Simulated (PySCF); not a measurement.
# C₂H₇AlFN: core binding energies at several levels of theory, part 2 of 3

PySCF 2.14.0. Atoms count from 0. Earlier steps stand in the parts before.

### 6 X-ray photoelectron lines: PBE, X2C

The job: settings as JSON, then the geometry in Å.

```
{"job": {"kind": "xps", "xc": "PBE"}, "charge": 0, "multiplicity": 1}
C     -0.882022    -1.104792    -0.048838
N      0.062389    -0.017348     0.001573
C     -0.553218     1.286493    -0.049372
Al     1.811453    -0.274670     0.122188
F      2.775978     1.084903     0.162017
H     -1.481100    -1.089791    -0.980757
H     -0.366253    -2.077829    -0.004899
H     -1.598297    -1.071849     0.795920
H     -1.140920     1.428091    -0.977740
H     -1.246272     1.448364     0.799778
H      0.209961     2.078473    -0.012755
H      2.445508    -1.713031     0.186678
```

Level: delta-SCF UKS PBE, pcX-2 on the ionised atom, pcseg-1 elsewhere, spin-free X2C.

What it wrote:

```text
ground state, core basis on atom 0 (C), 140 functions
  cycle   1  E = -477.51595934  |g| = 7.24e-01
  cycle   2  E = -477.06551836  |g| = 1.65e+00
  cycle   3  E = -477.62443115  |g| = 1.51e-01
  cycle   4  E = -477.62884526  |g| = 8.23e-02
  cycle   5  E = -477.63002692  |g| = 3.12e-02
  cycle   6  E = -477.63020628  |g| = 9.81e-03
  cycle   7  E = -477.63023189  |g| = 1.39e-03
  cycle   8  E = -477.63023277  |g| = 3.43e-04
  E(ground) = -477.63039975 Eh
hole in C 1s of atom 0
  cycle   1  E = -466.39552220  |g| = 1.52e+00
  cycle   2  E = -465.25431896  |g| = 2.13e+00
  cycle   3  E = -466.88583142  |g| = 3.74e-01
  cycle   4  E = -466.92079457  |g| = 2.62e-01
  cycle   5  E = -466.94304626  |g| = 8.82e-02
  cycle   6  E = -466.94574236  |g| = 2.09e-02
  cycle   7  E = -466.94594143  |g| = 3.99e-03
  cycle   8  E = -466.94595009  |g| = 9.57e-04
  cycle   9  E = -466.94595173  |g| = 3.01e-04
  E(ion) = -466.94602369 Eh   <S^2> = 0.7609   hole on atom = 1.000   binding energy = 290.737 eV
ground state, core basis on atom 1 (N), 140 functions
  cycle   1  E = -477.64374720  |g| = 9.26e-02
  cycle   2  E = -477.64315140  |g| = 5.93e-02
  cycle   3  E = -477.64261992  |g| = 7.74e-02
  cycle   4  E = -477.64389641  |g| = 5.91e-03
  cycle   5  E = -477.64390329  |g| = 1.31e-03
  cycle   6  E = -477.64390219  |g| = 3.51e-04
  E(ground) = -477.64395281 Eh
hole in N 1s of atom 1
  cycle   1  E = -462.09954176  |g| = 1.90e+00
  cycle   2  E = -460.89985986  |g| = 2.47e+00
  cycle   3  E = -462.74579544  |g| = 4.40e-01
  cycle   4  E = -462.78536098  |g| = 3.01e-01
  cycle   5  E = -462.81260777  |g| = 1.10e-01
  cycle   6  E = -462.81689792  |g| = 9.17e-03
  cycle   7  E = -462.81693006  |g| = 4.58e-03
  cycle   8  E = -462.81694087  |g| = 7.53e-04
  cycle   9  E = -462.81694240  |g| = 1.94e-04
  E(ion) = -462.81686750 Eh   <S^2> = 0.7592   hole on atom = 1.000   binding energy = 403.466 eV
ground state, core basis on atom 3 (Al), 151 functions
  cycle   1  E = -477.68158524  |g| = 2.29e-01
  cycle   2  E = -477.68119285  |g| = 6.74e-02
  cycle   3  E = -477.67938786  |g| = 1.08e-01
  cycle   4  E = -477.68190811  |g| = 2.22e-02
  cycle   5  E = -477.68200110  |g| = 4.55e-03
  cycle   6  E = -477.68200511  |g| = 6.36e-04
  cycle   7  E = -477.68200623  |g| = 1.86e-04
  E(ground) = -477.68198424 Eh
hole in Al 1s of atom 3
  cycle   1  E = -419.18034365  |g| = 4.04e+00
  cycle   2  E = -418.80443441  |g| = 2.35e+00
  cycle   3  E = -419.51412083  |g| = 1.13e+00
  cycle   4  E = -420.04057593  |g| = 5.96e-01
  cycle   5  E = -420.17809987  |g| = 1.92e-01
  cycle   6  E = -420.19015069  |g| = 1.24e-01
  cycle   7  E = -420.19602712  |g| = 3.66e-02
  cycle   8  E = -420.19655179  |g| = 1.24e-02
  cycle   9  E = -420.19662454  |g| = 2.02e-03
  cycle  10  E = -420.19662736  |g| = 4.93e-04
  E(ion) = -420.19659401 Eh   <S^2> = 0.7523   hole on atom = 1.000   binding energy = 1564.257 eV
hole in Al 2p of atom 3
  cycle   1  E = -474.45643868  |g| = 1.08e+00
  cycle   2  E = -474.03270071  |g| = 1.23e+00
  cycle   3  E = -474.51201549  |g| = 6.24e-01
  cycle   4  E = -474.71471235  |g| = 1.58e-01
  cycle   5  E = -474.72374806  |g| = 8.71e-02
  cycle   6  E = -474.72558147  |g| = 5.62e-02
  cycle   7  E = -474.72721072  |g| = 1.21e-02
  cycle   8  E = -474.72727284  |g| = 4.29e-03
  cycle   9  E = -474.72728408  |g| = 1.09e-03
  cycle  10  E = -474.72728518  |g| = 3.13e-04
  E(ion) = -474.72724267 Eh   <S^2> = 0.7596   hole on atom = 1.003   binding energy = 80.403 eV
  2p3/2 = 80.123 eV   2p1/2 = 80.578 eV
ground state, core basis on atom 4 (F), 140 functions
  cycle   1  E = -477.68243080  |g| = 1.38e-01
  cycle   2  E = -477.68156254  |g| = 7.77e-02
  cycle   3  E = -477.68025806  |g| = 1.12e-01
  cycle   4  E = -477.68271403  |g| = 9.35e-03
  cycle   5  E = -477.68273161  |g| = 3.35e-03
  cycle   6  E = -477.68273515  |g| = 3.08e-04
  E(ground) = -477.68168682 Eh
hole in F 1s of atom 4
  cycle   1  E = -451.41048680  |g| = 2.62e+00
  cycle   2  E = -451.15040968  |g| = 2.33e+00
  cycle   3  E = -452.17436705  |g| = 5.61e-01
  cycle   4  E = -451.88310346  |g| = 8.82e-01
  cycle   5  E = -452.31335962  |g| = 8.20e-02
  cycle   6  E = -452.31719788  |g| = 4.65e-02
  cycle   7  E = -452.31830034  |g| = 1.37e-02
  cycle   8  E = -452.31842432  |g| = 2.78e-03
  cycle   9  E = -452.31843077  |g| = 5.36e-04
  cycle  10  E = -452.31843065  |g| = 1.88e-04
  E(ion) = -452.31685997 Eh   <S^2> = 0.7540   hole on atom = 1.000   binding energy = 690.212 eV
```

It took 16 s on 1 thread of Arm Neoverse V1, shared host; peak memory 0.55 GiB.

Binding energies by hole, beside the orbital energy of the ground state; the difference holds orbital relaxation and, for a density functional, its self-interaction error:

| hole | stands for | environment | ΔSCF (eV; 2p as the shell's mean) | −ε (eV) | ⟨S²⟩ |
| --- | --- | --- | --- | --- | --- |
| C1s on C0 | C0, C2 | methyl carbon bonded to N | 290.74 | 269.8 | 0.761 |
| N1s on N1 | N1 | nitrogen bonded to 2 C, Al | 403.47 | 380.6 | 0.759 |
| Al1s on Al3 | Al3 | aluminium bonded to F, N, H | 1564.26 | 1509.4 | 0.752 |
| Al2p on Al3 | Al3 | aluminium bonded to F, N, H | 80.27 | 68.7 | 0.760 |
| F1s on F4 | F4 | fluorine bonded to Al | 690.21 | 659.3 | 0.754 |

Each hole run stands for the others of its class of like atoms.

With the spin-orbit splitting: Al3 2p3/2 80.12, 2p1/2 80.58 eV. The table gives each 2p level as the mean over the whole 2p shell (two parts 2p3/2, one part 2p1/2), which differs a little from the single hole in the log.

### 7 Core holes by ΔSCF: HF, X2C

The job, as its differences from that of step 6:

```diff
@@ -1,2 +1,2 @@
-{"job": {"kind": "xps", "xc": "PBE"}, "charge": 0, "multiplicity": 1}
+{"job": {"kind": "xps", "xc": "HF"}, "charge": 0, "multiplicity": 1}
 C     -0.882022    -1.104792    -0.048838
```

Level: delta-SCF UKS HF, pcX-2 on the ionised atom, pcseg-1 elsewhere, spin-free X2C.

What it wrote:

```text
ground state, core basis on atom 0 (C), 140 functions
  cycle   1  E = -476.10332933  |g| = 5.66e-01
  cycle   2  E = -476.16881209  |g| = 3.27e-01
  cycle   3  E = -476.18661419  |g| = 5.60e-02
  cycle   4  E = -476.18770677  |g| = 1.03e-02
  cycle   5  E = -476.18774232  |g| = 2.82e-03
  cycle   6  E = -476.18774562  |g| = 7.23e-04
  cycle   7  E = -476.18774596  |g| = 3.70e-04
  E(ground) = -476.18774596 Eh
hole in C 1s of atom 0
  cycle   1  E = -464.92765667  |g| = 1.49e+00
  cycle   2  E = -465.28052051  |g| = 7.61e-01
  cycle   3  E = -465.46864782  |g| = 1.08e-01
  cycle   4  E = -465.47355919  |g| = 2.48e-02
  cycle   5  E = -465.47415917  |g| = 1.66e-02
  cycle   6  E = -465.47461788  |g| = 9.57e-03
  cycle   7  E = -465.47485772  |g| = 3.11e-03
  cycle   8  E = -465.47487967  |g| = 9.79e-04
  cycle   9  E = -465.47488108  |g| = 3.00e-04
  E(ion) = -465.47488108 Eh   <S^2> = 0.7901   hole on atom = 1.000   binding energy = 291.512 eV
ground state, core basis on atom 1 (N), 140 functions
  cycle   1  E = -476.20503941  |g| = 3.41e-02
  cycle   2  E = -476.20519940  |g| = 7.25e-03
  cycle   3  E = -476.20521013  |g| = 4.02e-03
  cycle   4  E = -476.20521357  |g| = 5.68e-04
  cycle   5  E = -476.20521372  |g| = 1.94e-04
  E(ground) = -476.20521372 Eh
hole in N 1s of atom 1
  cycle   1  E = -460.65915365  |g| = 1.86e+00
  cycle   2  E = -461.04890101  |g| = 1.09e+00
  cycle   3  E = -461.36694457  |g| = 1.17e-01
  cycle   4  E = -461.37194176  |g| = 2.36e-02
  cycle   5  E = -461.37245373  |g| = 1.37e-02
  cycle   6  E = -461.37268594  |g| = 6.86e-03
  cycle   7  E = -461.37275794  |g| = 2.50e-03
  cycle   8  E = -461.37276602  |g| = 8.34e-04
  cycle   9  E = -461.37276702  |g| = 2.82e-04
  E(ion) = -461.37276702 Eh   <S^2> = 0.7779   hole on atom = 1.000   binding energy = 403.611 eV
ground state, core basis on atom 3 (Al), 151 functions
  cycle   1  E = -476.24296927  |g| = 6.87e-02
  cycle   2  E = -476.24330187  |g| = 1.35e-02
  cycle   3  E = -476.24332788  |g| = 7.33e-03
  cycle   4  E = -476.24334006  |g| = 9.50e-04
  cycle   5  E = -476.24334041  |g| = 2.14e-04
  E(ground) = -476.24334041 Eh
hole in Al 1s of atom 3
  cycle   1  E = -417.64681629  |g| = 3.96e+00
  cycle   2  E = -418.53782210  |g| = 9.49e-01
  cycle   3  E = -418.61279094  |g| = 1.02e-01
  cycle   4  E = -418.61525220  |g| = 5.20e-02
  cycle   5  E = -418.61628507  |g| = 6.58e-03
  cycle   6  E = -418.61633417  |g| = 3.42e-03
  cycle   7  E = -418.61635134  |g| = 2.22e-03
  cycle   8  E = -418.61636746  |g| = 1.78e-03
  cycle   9  E = -418.61638399  |g| = 1.41e-03
  cycle  10  E = -418.61640197  |g| = 9.93e-04
  cycle  11  E = -418.61641477  |g| = 5.40e-04
  cycle  12  E = -418.61641766  |g| = 2.76e-04
  E(ion) = -418.61641766 Eh   <S^2> = 0.7600   hole on atom = 1.000   binding energy = 1568.108 eV
hole in Al 2p of atom 3
  cycle   1  E = -473.03752781  |g| = 1.06e+00
  cycle   2  E = -473.27130857  |g| = 3.26e-01
  cycle   3  E = -473.28664526  |g| = 4.91e-02
  cycle   4  E = -473.28761961  |g| = 2.56e-02
  cycle   5  E = -473.28799665  |g| = 7.88e-03
  cycle   6  E = -473.28817299  |g| = 6.30e-03
  cycle   7  E = -473.28831136  |g| = 5.22e-03
  cycle   8  E = -473.28853744  |g| = 3.67e-03
  cycle   9  E = -473.28866757  |g| = 1.79e-03
  cycle  10  E = -473.28869614  |g| = 7.85e-04
  cycle  11  E = -473.28869834  |g| = 3.38e-04
  E(ion) = -473.28869834 Eh   <S^2> = 0.8044   hole on atom = 1.003   binding energy = 80.400 eV
  2p3/2 = 80.225 eV   2p1/2 = 80.627 eV
ground state, core basis on atom 4 (F), 140 functions
  cycle   1  E = -476.24257902  |g| = 3.81e-02
  cycle   2  E = -476.24265699  |g| = 7.99e-03
  cycle   3  E = -476.24266380  |g| = 4.44e-03
  cycle   4  E = -476.24266661  |g| = 4.33e-04
  E(ground) = -476.24266661 Eh
hole in F 1s of atom 4
  cycle   1  E = -449.97663179  |g| = 2.56e+00
  cycle   2  E = -450.65125552  |g| = 1.15e+00
  cycle   3  E = -450.86061873  |g| = 7.37e-02
  cycle   4  E = -450.86198375  |g| = 1.75e-02
  cycle   5  E = -450.86215940  |g| = 8.78e-03
  cycle   6  E = -450.86220390  |g| = 3.42e-03
  cycle   7  E = -450.86221125  |g| = 4.90e-04
  E(ion) = -450.86221125 Eh   <S^2> = 0.7605   hole on atom = 1.000   binding energy = 690.637 eV
```

Run time: 16 s. Hardware: 1 thread of Arm Neoverse V1, shared host; peak memory 0.55 GiB.

Binding energies by hole, beside the orbital energy of the ground state; the difference holds orbital relaxation and, for a density functional, its self-interaction error:

```csv
hole,stands for,environment,ΔSCF (eV; 2p as the shell's mean),−ε (eV),⟨S²⟩
C1s on C0,"C0, C2",methyl carbon bonded to N,291.51,306.4,0.790
N1s on N1,N1,"nitrogen bonded to 2 C, Al",403.61,423.0,0.778
Al1s on Al3,Al3,"aluminium bonded to F, N, H",1568.11,1594.5,0.760
Al2p on Al3,Al3,"aluminium bonded to F, N, H",80.36,87.2,0.804
F1s on F4,F4,fluorine bonded to Al,690.64,714.7,0.761
```

Each hole run stands for the others of its class of like atoms.

With the spin-orbit splitting: Al3 2p3/2 80.23, 2p1/2 80.63 eV. The table gives each 2p level as the mean over the whole 2p shell (two parts 2p3/2, one part 2p1/2), which differs a little from the single hole in the log.

### 8 Core holes by ΔSCF: SCAN, X2C

The job, as its differences from that of step 7:

```diff
@@ -1,2 +1,2 @@
-{"job": {"kind": "xps", "xc": "HF"}, "charge": 0, "multiplicity": 1}
+{"job": {"kind": "xps", "basis": "pcX-1"}, "charge": 0, "multiplicity": 1}
 C     -0.882022    -1.104792    -0.048838
```

With the program's defaults for keys left out, this is: delta-SCF UKS SCAN, pcX-1 on the ionised atom, pcseg-1 elsewhere, spin-free X2C.

What it wrote:

```text
ground state, core basis on atom 0 (C), 119 functions
  cycle   1  E = -477.81862239  |g| = 7.13e-01
  cycle   2  E = -477.53975781  |g| = 1.39e+00
  cycle   3  E = -477.91945335  |g| = 1.00e-01
  cycle   4  E = -477.92154280  |g| = 4.82e-02
  cycle   5  E = -477.92198141  |g| = 1.77e-02
  cycle   6  E = -477.92203277  |g| = 7.51e-03
  cycle   7  E = -477.92204736  |g| = 8.90e-04
  cycle   8  E = -477.92204846  |g| = 2.66e-04
  E(ground) = -477.95495896 Eh
hole in C 1s of atom 0
  cycle   1  E = -466.65380746  |g| = 1.50e+00
  cycle   2  E = -465.97481237  |g| = 1.81e+00
  cycle   3  E = -467.16057616  |g| = 3.37e-01
  cycle   4  E = -467.19976730  |g| = 1.26e-01
  cycle   5  E = -467.20421191  |g| = 6.81e-02
  cycle   6  E = -467.20568822  |g| = 1.62e-02
  cycle   7  E = -467.20580792  |g| = 4.88e-03
  cycle   8  E = -467.20582786  |g| = 2.40e-03
  cycle   9  E = -467.20583164  |g| = 1.62e-03
  cycle  10  E = -467.20583387  |g| = 7.14e-04
  cycle  11  E = -467.20583391  |g| = 9.98e-05
  E(ion) = -467.23786757 Eh   <S^2> = 0.7705   hole on atom = 1.000   binding energy = 291.627 eV
ground state, core basis on atom 1 (N), 119 functions
  cycle   1  E = -477.92305402  |g| = 5.01e-02
  cycle   2  E = -477.92237583  |g| = 7.42e-02
  cycle   3  E = -477.92352102  |g| = 1.26e-02
  cycle   4  E = -477.92354714  |g| = 5.77e-03
  cycle   5  E = -477.92355606  |g| = 7.37e-04
  cycle   6  E = -477.92355517  |g| = 2.94e-04
  E(ground) = -477.95476733 Eh
hole in N 1s of atom 1
  cycle   1  E = -462.35470276  |g| = 1.87e+00
  cycle   2  E = -461.58433242  |g| = 2.15e+00
  cycle   3  E = -463.00632432  |g| = 4.25e-01
  cycle   4  E = -463.05472010  |g| = 1.99e-01
  cycle   5  E = -463.06565321  |g| = 8.56e-02
  cycle   6  E = -463.06808791  |g| = 9.59e-03
  cycle   7  E = -463.06812544  |g| = 4.41e-03
  cycle   8  E = -463.06813624  |g| = 1.03e-03
  cycle   9  E = -463.06813689  |g| = 2.53e-04
  E(ion) = -463.09902838 Eh   <S^2> = 0.7655   hole on atom = 1.000   binding energy = 404.245 eV
ground state, core basis on atom 3 (Al), 131 functions
  cycle   1  E = -478.00018748  |g| = 1.58e-01
  cycle   2  E = -477.99966350  |g| = 7.12e-02
  cycle   3  E = -477.99919778  |g| = 7.76e-02
  cycle   4  E = -478.00057600  |g| = 1.25e-02
  cycle   5  E = -478.00059776  |g| = 3.01e-03
  cycle   6  E = -478.00060034  |g| = 3.55e-04
  E(ground) = -477.99749417 Eh
hole in Al 1s of atom 3
  cycle   1  E = -419.40893830  |g| = 3.97e+00
  cycle   2  E = -419.40279094  |g| = 2.05e+00
  cycle   3  E = -419.90264237  |g| = 9.62e-01
  cycle   4  E = -420.30679725  |g| = 4.39e-01
  cycle   5  E = -420.38528948  |g| = 1.30e-01
  cycle   6  E = -420.39116871  |g| = 7.90e-02
  cycle   7  E = -420.39355444  |g| = 2.40e-02
  cycle   8  E = -420.39377592  |g| = 7.22e-03
  cycle   9  E = -420.39380990  |g| = 2.04e-03
  cycle  10  E = -420.39382258  |g| = 1.57e-03
  cycle  11  E = -420.39383858  |g| = 1.17e-03
  cycle  12  E = -420.39385573  |g| = 1.03e-03
  cycle  13  E = -420.39385659  |g| = 3.70e-04
  E(ion) = -420.39551077 Eh   <S^2> = 0.7630   hole on atom = 1.000   binding energy = 1567.430 eV
hole in Al 2p of atom 3
  cycle   1  E = -474.74291127  |g| = 1.06e+00
  cycle   2  E = -474.53282368  |g| = 1.03e+00
  cycle   3  E = -474.84553497  |g| = 5.40e-01
  cycle   4  E = -475.00028010  |g| = 1.21e-01
  cycle   5  E = -475.00556256  |g| = 6.91e-02
  cycle   6  E = -475.00678805  |g| = 4.37e-02
  cycle   7  E = -475.00777421  |g| = 1.09e-02
  cycle   8  E = -475.00787543  |g| = 5.12e-03
  cycle   9  E = -475.00793043  |g| = 3.20e-03
  cycle  10  E = -475.00798147  |g| = 2.12e-03
  cycle  11  E = -475.00799116  |g| = 5.33e-04
  cycle  12  E = -475.00799201  |g| = 2.07e-04
  E(ion) = -475.01270456 Eh   <S^2> = 0.7870   hole on atom = 1.003   binding energy = 81.220 eV
  2p3/2 = 80.827 eV   2p1/2 = 81.345 eV
ground state, core basis on atom 4 (F), 119 functions
  cycle   1  E = -477.91881814  |g| = 5.58e-02
  cycle   2  E = -477.91841909  |g| = 6.93e-02
  cycle   3  E = -477.91899352  |g| = 1.89e-02
  cycle   4  E = -477.91904532  |g| = 4.43e-03
  cycle   5  E = -477.91905020  |g| = 1.41e-03
  cycle   6  E = -477.91904929  |g| = 1.93e-04
  E(ground) = -477.95509124 Eh
hole in F 1s of atom 4
  cycle   1  E = -451.63112431  |g| = 2.57e+00
  cycle   2  E = -451.64235531  |g| = 2.03e+00
  cycle   3  E = -452.43537914  |g| = 3.83e-01
  cycle   4  E = -452.32176532  |g| = 5.66e-01
  cycle   5  E = -452.49756203  |g| = 4.15e-02
  cycle   6  E = -452.49860245  |g| = 1.99e-02
  cycle   7  E = -452.49879748  |g| = 5.82e-03
  cycle   8  E = -452.49882002  |g| = 1.04e-03
  cycle   9  E = -452.49882044  |g| = 2.85e-04
  E(ion) = -452.54145775 Eh   <S^2> = 0.7560   hole on atom = 1.000   binding energy = 691.540 eV
```

Run time: 22 s. Hardware: 1 thread of Arm Neoverse V1, shared host; peak memory 0.55 GiB.

Binding energies by hole, beside the orbital energy of the ground state; the difference holds orbital relaxation and, for a density functional, its self-interaction error:

```
       hole  stands for                  environment  ΔSCF (eV; 2p as the shell's mean)  −ε (eV)   ⟨S²⟩
  C1s on C0      C0, C2    methyl carbon bonded to N                             291.63    274.3  0.770
  N1s on N1          N1   nitrogen bonded to 2 C, Al                             404.25    385.5  0.766
Al1s on Al3         Al3  aluminium bonded to F, N, H                            1567.43   1518.3  0.763
Al2p on Al3         Al3  aluminium bonded to F, N, H                              81.00     70.9  0.787
  F1s on F4          F4        fluorine bonded to Al                             691.54    664.8  0.756
```

Each hole run stands for the others of its class of like atoms.

With the spin-orbit splitting: Al3 2p3/2 80.83, 2p1/2 81.34 eV. The table gives each 2p level as the mean over the whole 2p shell (two parts 2p3/2, one part 2p1/2), which differs a little from the single hole in the log.

(Continued in part 3 of 3.)
